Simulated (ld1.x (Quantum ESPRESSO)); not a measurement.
**Pseudopotential generation for Ta: TM, PBEsol**

Aim: build the potential from the settings below, then test how well it stands in for the atom: other configurations, scattering, ghost states and the plane-wave cutoff that it needs.

Method: ld1.x (Quantum ESPRESSO) 7.5, PBEsol, fully relativistic.

## 1. Starting point

Typed settings, in words:

```
element                 : tantalum (Ta, Z = 73)
type                    : norm-conserving Troullier–Martins (Kleinman–Bylander form)
frozen core             : [Xe] 4f14
valence charge          : 5
reference configuration : 5d3 6s1.75 6p0.25
partial waves           : 6s (bound): rc 2.90 bohr; 6p (bound): rc 3.85 bohr; 5d (bound): rc 2.65 bohr
local potential         : all-electron potential smoothed inside 2.15 bohr (lloc = -1)
core correction         : not asked for
```

An earlier all-electron run gives the scale for the radii.

All-electron outer shells of the reference configuration (PBEsol, scalar-relativistic, ld1.x):

| shell | level (eV) | outermost node (bohr) | outermost maximum (bohr) |
| --- | --- | --- | --- |
| 5p | -39.82 | 0.58 | 1.13 |
| 4f | -25.13 | – | 0.44 |
| 6s | -5.73 | 1.32 | 2.74 |
| 5d | -3.96 | 0.65 | 1.58 |
| 6p | -1.57 | 1.59 | 3.85 |

## 2. The generation run

Input file Ta.in:

```
 &input
   title='Ta', zed=73., rel=2, dft='PBESOL', iswitch=3,
   config='[Xe] 4f14 5d3 6s1.75 6p0.25', rel_dist='average',
   nld=5, rlderiv=4.20, eminld=-2.0, emaxld=5.0, deld=0.02
 /
 &inputp
   pseudotype=2, tm=.true., lloc=-1, rcloc=2.15,
   nlcc=.false.,
   file_pseudopw='Ta.UPF', file_wfcaegen='ae.wfc', file_wfcncgen='nc.wfc', file_beta='beta', file_chi='chi'
 /
3
6S  1  0   1.75   0.00  2.90  2.90  0.0
6P  2  1   0.25   0.00  3.85  3.85  0.0
5D  3  2   3.00   0.00  2.65  2.65  0.0
 &test
   configts(1)='5d3 6s1.75 6p0.25'
 /
```

Command:

```
$ ld1.x < Ta.in > Ta.out
```

What the program wrote to Ta.out (without the banner and most projector matrices):

```text
     Program LD1 v.7.5
     --------------------------- All-electron run ----------------------------

     Ta
     dirac relativistic calculation

     atomic number is 73.00
     dft =PBESOL   lsd =0 sic =0 latt =0  beta=0.20 tr2=1.0E-14
     Exchange-correlation= PBESOL
                           (   1   4  10   8   0   0   0)
     mesh =1273 r(mesh) = 100.43799 a.u. xmin = -7.00 dx = 0.01250
     1 Ry =  13.60569312 eV, c = 137.03599908

     n l j   nl                  e(Ry)          e(Ha)          e(eV)
     Spin orbit split results
     1 0 0.5 1S 1( 2.00)     -4943.1342     -2471.5671    -67254.7673
     2 0 0.5 2S 1( 2.00)      -848.7564      -424.3782    -11547.9195
     2 1 0.5 2P 1( 2.00)      -811.1496      -405.5748    -11036.2526
     2 1 1.5 2P 1( 4.00)      -717.8369      -358.9184     -9766.6685
     3 0 0.5 3S 1( 2.00)      -194.4280       -97.2140     -2645.3280
     3 1 0.5 3P 1( 2.00)      -177.7235       -88.8618     -2418.0518
     3 1 1.5 3P 1( 4.00)      -157.6374       -78.8187     -2144.7662
     4 0 0.5 4S 1( 2.00)       -39.6381       -19.8191      -539.3043
     4 1 0.5 4P 1( 2.00)       -32.7564       -16.3782      -445.6740
     4 1 1.5 4P 1( 4.00)       -28.1250       -14.0625      -382.6607
     3 2 1.5 3D 1( 4.00)      -129.4400       -64.7200     -1761.1211
     3 2 2.5 3D 1( 6.00)      -125.0640       -62.5320     -1701.5830
     5 0 0.5 5S 1( 2.00)        -5.3842        -2.6921       -73.2557
     5 1 0.5 5P 1( 2.00)        -3.3900        -1.6950       -46.1234
     5 1 1.5 5P 1( 4.00)        -2.7444        -1.3722       -37.3399
     4 2 1.5 4D 1( 4.00)       -16.8211        -8.4106      -228.8628
     4 2 2.5 4D 1( 6.00)       -15.9704        -7.9852      -217.2882
     4 3 2.5 4F 1( 6.00)        -1.9225        -0.9612       -26.1567
     4 3 3.5 4F 1( 8.00)        -1.7767        -0.8884       -24.1739
     5 2 1.5 5D 1( 1.20)        -0.3179        -0.1589        -4.3250
     5 2 2.5 5D 1( 1.80)        -0.2742        -0.1371        -3.7309
     6 0 0.5 6S 1( 1.75)        -0.4212        -0.2106        -5.7307
     6 1 0.5 6P 1( 0.08)        -0.1403        -0.0702        -1.9093
     6 1 1.5 6P 1( 0.17)        -0.1062        -0.0531        -1.4443
     Averaged results
     1 0     1S 1( 2.00)     -4943.1342     -2471.5671    -67254.7673
     2 0     2S 1( 2.00)      -848.7564      -424.3782    -11547.9195
     2 1     2P 1( 6.00)      -748.9411      -374.4706    -10189.8632
     3 0     3S 1( 2.00)      -194.4280       -97.2140     -2645.3280
     3 1     3P 1( 6.00)      -164.3328       -82.1664     -2235.8614
     4 0     4S 1( 2.00)       -39.6381       -19.8191      -539.3043
     4 1     4P 1( 6.00)       -29.6688       -14.8344      -403.6651
     3 2     3D 1(10.00)      -126.8144       -63.4072     -1725.3982
     5 0     5S 1( 2.00)        -5.3842        -2.6921       -73.2557
     5 1     5P 1( 6.00)        -2.9596        -1.4798       -40.2677
     4 2     4D 1(10.00)       -16.3107        -8.1553      -221.9181
     4 3     4F 1(14.00)        -1.8392        -0.9196       -25.0237
     5 2     5D 1( 3.00)        -0.2917        -0.1458        -3.9685
     6 0     6S 1( 1.75)        -0.4212        -0.2106        -5.7307
     6 1     6P 1( 0.25)        -0.1175        -0.0588        -1.5993

     final scf error:  2.4E-15 reached in  26 iterations

     Etot =  -31242.389622 Ry,  -15621.194811 Ha, -425074.365631 eV

     Ekin =   35077.131135 Ry,   17538.565568 Ha,  477248.681861 eV
     Encl =  -77938.117373 Ry,  -38969.058687 Ha,-1060402.107565 eV
     Eh   =   12243.817087 Ry,    6121.908544 Ha,  166585.617944 eV
     Exc  =    -625.220472 Ry,    -312.610236 Ha,   -8506.557872 eV

     normalization and overlap integrals

     s(1S/1S) =  1.000000  <r> =   0.0187  <r2> =    0.0005  r(max) =   0.0116
     s(2S/2S) =  1.000000  <r> =   0.0783  <r2> =    0.0073  r(max) =   0.0670
     s(2P/2P) =  1.000000  <r> =   0.0649  <r2> =    0.0052  r(max) =   0.0503
     s(2P/2P) =  1.000000  <r> =   0.0727  <r2> =    0.0064  r(max) =   0.0570
     s(3S/3S) =  1.000000  <r> =   0.2044  <r2> =    0.0479  r(max) =   0.1891
     s(3P/3P) =  1.000000  <r> =   0.1943  <r2> =    0.0440  r(max) =   0.1776
     s(3P/3P) =  1.000000  <r> =   0.2089  <r2> =    0.0506  r(max) =   0.1915
     s(4S/4S) =  1.000000  <r> =   0.4587  <r2> =    0.2379  r(max) =   0.4315
     s(4P/4P) =  1.000000  <r> =   0.4645  <r2> =    0.2459  r(max) =   0.4315
     s(4P/4P) =  1.000000  <r> =   0.4977  <r2> =    0.2820  r(max) =   0.4593
     s(3D/3D) =  1.000000  <r> =   0.1830  <r2> =    0.0393  r(max) =   0.1491
     s(3D/3D) =  1.000000  <r> =   0.1875  <r2> =    0.0412  r(max) =   0.1529
     s(5S/5S) =  1.000000  <r> =   1.1008  <r2> =    1.3634  r(max) =   0.9847
     s(5P/5P) =  1.000000  <r> =   1.2201  <r2> =    1.6903  r(max) =   1.0613
     s(5P/5P) =  1.000000  <r> =   1.3276  <r2> =    2.0043  r(max) =   1.1440
     s(4D/4D) =  1.000000  <r> =   0.5166  <r2> =    0.3097  r(max) =   0.4536
     s(4D/4D) =  1.000000  <r> =   0.5281  <r2> =    0.3235  r(max) =   0.4651
     s(4F/4F) =  1.000000  <r> =   0.6340  <r2> =    0.5116  r(max) =   0.4369
     s(4F/4F) =  1.000000  <r> =   0.6450  <r2> =    0.5308  r(max) =   0.4424
     s(5D/5D) =  1.000000  <r> =   2.1731  <r2> =    5.8073  r(max) =   1.5443
     s(5D/5D) =  1.000000  <r> =   2.2803  <r2> =    6.4275  r(max) =   1.6033
     s(6S/6S) =  1.000000  <r> =   3.2703  <r2> =   12.1956  r(max) =   2.7443
     s(6P/6P) =  1.000000  <r> =   4.4925  <r2> =   23.6181  r(max) =   3.5681
     s(6P/6P) =  1.000000  <r> =   5.0163  <r2> =   29.5606  r(max) =   3.9434

     ------------------------ End of All-electron run ------------------------

     --------------------- Generating NC pseudopotential ---------------------

      Generating local potential from pseudized AE potential:
      Matching radius rcloc =   2.1500

      Local pseudo, rcloc= 2.137 Estimated cut-off energy=     5.46 Ry

     Fully relativistic calculation: |psi|^2

     Wfc 6S LC norm =  0.99995520 SC norm =  0.00004416 missing  0.00000065

     Wfc 6P LC norm =  0.99997732 SC norm =  0.00002260 missing  0.00000008

     Wfc 6P LC norm =  0.99998176 SC norm =  0.00001650 missing  0.00000174

     Wfc 5D LC norm =  0.99989117 SC norm =  0.00010882 missing  0.00000001

     Wfc 5D LC norm =  0.99990051 SC norm =  0.00009904 missing  0.00000045

      Wfc   6S  rcut= 2.885  Using Troullier-Martins method

      Wfc   6P  rcut= 3.894  Using Troullier-Martins method

      Wfc   6P  rcut= 3.894  Using Troullier-Martins method

      Wfc   5D  rcut= 2.677  Using Troullier-Martins method

      Wfc   5D  rcut= 2.677  Using Troullier-Martins method

     ------------------- End of pseudopotential generation -------------------

     [... the all-electron block is printed once more ...]


     Computing logarithmic derivative in   4.22412
     Message from routine run_pseudo:
     Warning: convergence not achieved
     Computing logarithmic derivative in   4.22412
     Computing the partial wave expansion
     R is outside the sphere for l=    0 j= 0.50
     R is outside the sphere for l=    1 j= 0.50
     R is outside the sphere for l=    1 j= 1.50
     R is outside the sphere for l=    2 j= 1.50
     R is outside the sphere for l=    2 j= 2.50

     ---------------------- Testing the pseudopotential ----------------------

     Ta
     dirac relativistic calculation

     atomic number is 73.00   valence charge is  5.00
     dft =PBESOL   lsd =0 sic =0 latt =0  beta=0.20 tr2=1.0E-14
     mesh =1273 r(mesh) = 100.43799 xmin = -7.00 dx = 0.01250

     n l  j  nl             e AE (Ry)       e PS (Ry)    De AE-PS (Ry)
     3 2 1.5 5D   1( 1.20)       -0.31788       -0.31788       -0.00000
     3 2 2.5 5D   1( 1.80)       -0.27422       -0.27422        0.00000
     1 0 0.5 6S   1( 1.75)       -0.42120       -0.42120        0.00000
     2 1 0.5 6P   1( 0.08)       -0.14033       -0.14033       -0.00000
     2 1 1.5 6P   1( 0.17)       -0.10615       -0.10616        0.00000

     eps = 2.8E-10  iter =201

     Etot =  -31242.389622 Ry,  -15621.194811 Ha, -425074.365631 eV
     Etotps =    -9.299827 Ry,      -4.649913 Ha,    -126.530585 eV

     Ekin =       8.563195 Ry,       4.281597 Ha,     116.508198 eV
     Encl =     -23.735771 Ry,     -11.867886 Ha,    -322.941618 eV
     Ehrt =       8.368895 Ry,       4.184448 Ha,     113.864619 eV
     Ecxc =      -2.364735 Ry,      -1.182368 Ha,     -32.173863 eV
     Epseu=      -0.131410 Ry,      -0.065705 Ha,      -1.787921 eV

     ---------------------- End of pseudopotential test ----------------------
```

Run time: 7 s. Hardware: 1 thread, shared host. This counts the later configuration tests of the new file too.

[end of part 1 of 2]
